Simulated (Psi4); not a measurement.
# SnH3OF (SMILES [OH][SnH2][F]): BHLYP/def2-SVPD (core potential)

Aim: the energy change on altering one bond length of SnH3OF at BHLYP/def2-SVPD (core potential), from 2 runs. 

Program for the calculation: Psi4 1.11.

6 further runs of the same task are left out: 6 that didn't finish. Runs told in other sessions of the task aren't counted.

### 1 The molecule

The species is SnH3OF (6 atoms), meant as a singlet with charge 0. As SMILES, `[OH][SnH2][F]`. Geometry: relaxed at PBE0-D4/def2-TZVP. This is one conformer, not always the lowest.

Bond lengths: O1–Sn2 1.948 Å, Sn2–F3 1.922 Å, O1–H4 0.960 Å, Sn2–H5 1.701 Å, Sn2–H6 1.692 Å. Angles: O1–Sn2–F3 105.3°, O1–Sn2–H5 111.8°, O1–Sn2–H6 106.0°, F3–Sn2–H5 104.3°, F3–Sn2–H6 107.5°, Sn2–O1–H4 114.0°, H5–Sn2–H6 120.8°.

### 2 Energy and forces at BHLYP/def2-SVPD (core potential)

input.json reads:

```json
{
 "schema_name": "qcschema_input",
 "schema_version": 1,
 "molecule": {
  "schema_name": "qcschema_molecule",
  "schema_version": 2,
  "symbols": ["O", "Sn", "F", "H", "H", "H"],
  "geometry": [-2.67282863, -0.6292788, -0.8031336, 0.57126421, 0.48358092, 0.5361153, 2.66281308, -2.48517883, 0.57088626, -2.58627917, -1.2957852, -2.48820239, 2.07132881, 2.48895828, -1.4779548, 0.03307021, 1.31657219, 3.57517286],
  "molecular_charge": 0,
  "molecular_multiplicity": 1,
  "fix_symmetry": "c1",
  "fix_com": true,
  "fix_orientation": true
 },
 "driver": "gradient",
 "model": {
  "method": "bhhlyp",
  "basis": "def2-SVPD"
 },
 "keywords": {
  "puream": true,
  "e_convergence": 1e-09,
  "d_convergence": 1e-08,
  "scf_type": "pk",
  "dft_radial_points": 99,
  "dft_spherical_points": 590
 }
}
```

Command:

```bash
$ psi4 --qcschema input.json -n 1 --memory 2200MB
```

stdout:

```text
[...]
    !!!  WARNING: ECP capability is in beta. Please check occupations closely.  !!!
[...]
  Running in c1 symmetry.
[...]
  Nuclear repulsion =  145.590402903638193
[...]
  Multiplicity = 1
[...]
  Nalpha       = 21
  Nbeta        = 21
[...]
    Number of basis functions: 102
[...]
   @RKS iter   1:  -390.63810408578678   -1.53591e+00   8.23771e-03 DIIS/ADIIS
[...]
   @RKS iter  11:  -390.91827314043252   -3.80851e-12   2.90354e-09 DIIS
[...]
    Orbital Energies [Eh]
    ---------------------
    Doubly Occupied:
       1A    -25.265629     2A    -19.695006     3A     -5.444874
       4A     -3.730850     5A     -3.729131     6A     -3.726996
       7A     -1.282744     8A     -1.210675     9A     -1.193604
      10A     -1.191140    11A     -1.189814    12A     -1.172812
      13A     -1.084759    14A     -0.628201    15A     -0.544642
      16A     -0.488030    17A     -0.486022    18A     -0.469873
      19A     -0.423874    20A     -0.411386    21A     -0.390156
[...]
  @RKS Final Energy:  -390.91827314043252
   => Energetics <=
    Nuclear Repulsion Energy =            145.5904029036381928
    One-Electron Energy =                -911.3108328113598873
    Two-Electron Energy =                 394.6958112225254922
    DFT Exchange-Correlation Energy =     -19.8936544552362626
    Empirical Dispersion Energy =           0.0000000000000000
    VV10 Nonlocal Energy =                  0.0000000000000000
    Total Energy =                       -390.9182731404325182
[...]
 Multipole Moments:
 ------------------------------------------------------------------------------------
     Multipole            Electronic (a.u.)      Nuclear  (a.u.)        Total (a.u.)
 ------------------------------------------------------------------------------------
 L = 1.  Multiply by 2.5417464519 to convert [e a0] to [Debye]
 Dipole X            :        -14.6484965           14.6686211            0.0201246
 Dipole Y            :         15.2685406          -14.2523144            1.0162262
 Dipole Z            :        -10.3501953           10.1164598           -0.2337355
 Magnitude           :                                                    1.0429540
[...]
  -Total Gradient:
     Atom            X                  Y                   Z
    ------   -----------------  -----------------  -----------------
       1        0.004999603113     0.005380626258     0.011733907018
       2       -0.002802574988    -0.013043885376    -0.005476219384
       3       -0.005843945602     0.008303447145    -0.000082006025
       4        0.003389597127    -0.001736783125    -0.006221198366
       5        0.000804531212     0.000911256839    -0.000997694096
       6       -0.000602461495     0.000156319089     0.000996045221
[...]
```

The result, in JSON:

```text
{
 "driver": "gradient",
 "model": {
  "method": "bhhlyp",
  "basis": "def2-SVPD"
 },
 "success": true,
 "return_result": [0.004999603113035364, 0.005380626257805256, 0.01173390701758395, -0.0028025749883338544, -0.013043885375726087, -0.005476219384346346, -0.005843945601644132, 0.008303447144572557, -8.200602460401617e-05, 0.0033895971265313907, -0.0017367831251495353, -0.006221198366267694, 0.0008045312115645686, 0.0009112568386156067, -0.000997694095848413, -0.0006024614947750303, 0.00015631908891243149, 0.0009960452212320614],
 "properties": {
  "calcinfo_nbasis": 102,
  "calcinfo_nmo": 102,
  "calcinfo_nalpha": 21,
  "calcinfo_nbeta": 21,
  "calcinfo_natom": 6,
  "nuclear_repulsion_energy": 145.5904029036382,
  "return_energy": -390.9182731404325,
  "return_gradient": [0.004999603113035364, 0.005380626257805256, 0.01173390701758395, -0.0028025749883338544, -0.013043885375726087, -0.005476219384346346, -0.005843945601644132, 0.008303447144572557, -8.200602460401617e-05, 0.0033895971265313907, -0.0017367831251495353, -0.006221198366267694, 0.0008045312115645686, 0.0009112568386156067, -0.000997694095848413, -0.0006024614947750303, 0.00015631908891243149, 0.0009960452212320614],
  "scf_one_electron_energy": -911.3108328113599,
  "scf_two_electron_energy": 394.6958112225255,
  "scf_xc_energy": -19.893654455236263,
  "scf_dipole_moment": [0.02012463216433602, 1.0162262375023925, -0.23373547806496298],
  "scf_total_energy": -390.9182731404325,
  "scf_total_gradient": [0.004999603113035364, 0.005380626257805256, 0.01173390701758395, -0.0028025749883338544, -0.013043885375726087, -0.005476219384346346, -0.005843945601644132, 0.008303447144572557, -8.200602460401617e-05, 0.0033895971265313907, -0.0017367831251495353, -0.006221198366267694, 0.0008045312115645686, 0.0009112568386156067, -0.000997694095848413, -0.0006024614947750303, 0.00015631908891243149, 0.0009960452212320614],
  "scf_iterations": 11
 }
}
```

It took 18 s on 1 thread of Intel Xeon 6975P-C (Granite Rapids), shared host; peak memory 0.86 GiB.

### 3 The distorted shape: a single-point energy at BHLYP/def2-SVPD (core potential)

fh3osn.py reads:

```python
import psi4

psi4.set_memory(2200000000)
psi4.set_num_threads(1)
psi4.set_output_file('psi4.out', False)

m = psi4.geometry("""
O     -2.24227154    -1.29567560    -3.23439287
Sn     1.00182130    -0.18281588    -1.89514397
F      3.09337017    -3.15157563    -1.86037301
H     -2.15572208    -1.96218200    -4.91946166
H      2.50188590     1.82256148    -3.90921407
H      0.03307021     1.31657219     3.57517286
units au
symmetry c1
no_reorient
no_com
""")

psi4.set_options({
    'basis': 'def2-SVPD',
    'puream': True,
    'e_convergence': 1e-09,
    'd_convergence': 1e-08,
    'scf_type': 'pk',
    'dft_radial_points': 99,
    'dft_spherical_points': 590,
})

energy_value, wavefunction = psi4.energy('BHHLYP', return_wfn=True)
print(f'BHHLYP energy: {energy_value:.10f} Eh')
for k, v in sorted(psi4.core.scalar_variables().items()):
    print(f'{k:45s} {v:18.10f}')
```

Command:

```bash
$ python fh3osn.py
```

psi4.out:

```text
[...]
    !!!  WARNING: ECP capability is in beta. Please check occupations closely.  !!!
[...]
  Running in c1 symmetry.
[...]
  Nuclear repulsion =  141.578661600997719
[...]
  Multiplicity = 1
[...]
  Nalpha       = 21
  Nbeta        = 21
[...]
    Number of basis functions: 102
[...]
   @RKS iter   1:  -390.22629908469685   -1.25324e+00   9.24145e-03 DIIS/ADIIS
[...]
   @RKS iter  13:  -390.78825225752746   -9.26548e-12   5.34505e-09 DIIS
[...]
    Orbital Energies [Eh]
    ---------------------
    Doubly Occupied:
       1A    -25.283180     2A    -19.709949     3A     -5.470857
       4A     -3.755983     5A     -3.754924     6A     -3.752965
       7A     -1.300432     8A     -1.233251     9A     -1.217657
      10A     -1.215385    11A     -1.214747    12A     -1.194379
      13A     -1.100123    14A     -0.628159    15A     -0.557790
      16A     -0.502280    17A     -0.496178    18A     -0.479384
      19A     -0.427911    20A     -0.411064    21A     -0.308634
[...]
  @RKS Final Energy:  -390.78825225752746
   => Energetics <=
    Nuclear Repulsion Energy =            141.5786616009977195
    One-Electron Energy =                -902.5705364958424752
    Two-Electron Energy =                 390.0204183774948774
    DFT Exchange-Correlation Energy =     -19.8167957401776214
    Empirical Dispersion Energy =           0.0000000000000000
    VV10 Nonlocal Energy =                  0.0000000000000000
    Total Energy =                       -390.7882522575274606
[...]
 Multipole Moments:
 ------------------------------------------------------------------------------------
     Multipole            Electronic (a.u.)      Nuclear  (a.u.)        Total (a.u.)
 ------------------------------------------------------------------------------------
 L = 1.  Multiply by 2.5417464519 to convert [e a0] to [Debye]
 Dipole X            :        -32.2134824           32.3214618            0.1079794
 Dipole Y            :         42.3948755          -41.5745832            0.8202923
 Dipole Z            :         88.7256429          -89.5651703           -0.8395274
 Magnitude           :                                                    1.1787049
[...]
```

Standard output:

```text
BHHLYP energy: -390.7882522575 Eh
CURRENT ENERGY                                   -390.7882522575
CURRENT REFERENCE ENERGY                         -390.7882522575
DD SOLVATION ENERGY                                 0.0000000000
DFT FUNCTIONAL TOTAL ENERGY                      -390.7882522575
DFT TOTAL ENERGY                                 -390.7882522575
DFT VV10 ENERGY                                     0.0000000000
DFT XC ENERGY                                     -19.8167957402
GRID ELECTRONS ALPHA                               21.0000000637
GRID ELECTRONS BETA                                21.0000000637
GRID ELECTRONS TOTAL                               42.0000001273
NUCLEAR REPULSION ENERGY                          141.5786616010
ONE-ELECTRON ENERGY                              -902.5705364958
PCM POLARIZATION ENERGY                             0.0000000000
PE ENERGY                                           0.0000000000
SCF ITERATION ENERGY                             -390.7882522575
SCF ITERATIONS                                     13.0000000000
SCF TOTAL ENERGY                                 -390.7882522575
TWO-ELECTRON ENERGY                               390.0204183775
XC GRID RADIAL POINTS                              99.0000000000
XC GRID SPHERICAL POINTS                          590.0000000000
XC GRID TOTAL POINTS                           338609.0000000000
```

Run time: 13 s. Hardware: 1 thread of Intel Xeon 6975P-C (Granite Rapids), shared host; peak memory 0.84 GiB.

### 4 What came out

At BHLYP/def2-SVPD (core potential):

```
                                                          quantity          value
                                         first shape: total energy  -390.91827 Eh
                                        first shape: dipole moment         2.65 D
                                          first shape: HOMO energy      -10.62 eV
                                          first shape: LUMO energy        0.10 eV
                                        first shape: HOMO–LUMO gap       10.72 eV
                             first shape: largest force on an atom     0.742 eV/Å
                                     distorted shape: total energy  -390.78825 Eh
                                    distorted shape: dipole moment         3.00 D
                                      distorted shape: HOMO energy       -8.40 eV
                                      distorted shape: LUMO energy       -3.51 eV
                                    distorted shape: HOMO–LUMO gap        4.89 eV
energy change with the Sn2–H6 bond stretched from 1.692 to 3.045 Å       3.538 eV
```

**Reading.** With the Sn2–H6 bond stretched from 1.692 to 3.045 Å the energy rises by 3.54 eV (82 kcal/mol). The first shape isn't relaxed at this level, so the change isn't measured from a minimum. A restricted reference can't describe the breaking bond well at this length. The largest force (first shape) is 0.74 eV/Å: the shape isn't a stationary point for this species at this level.
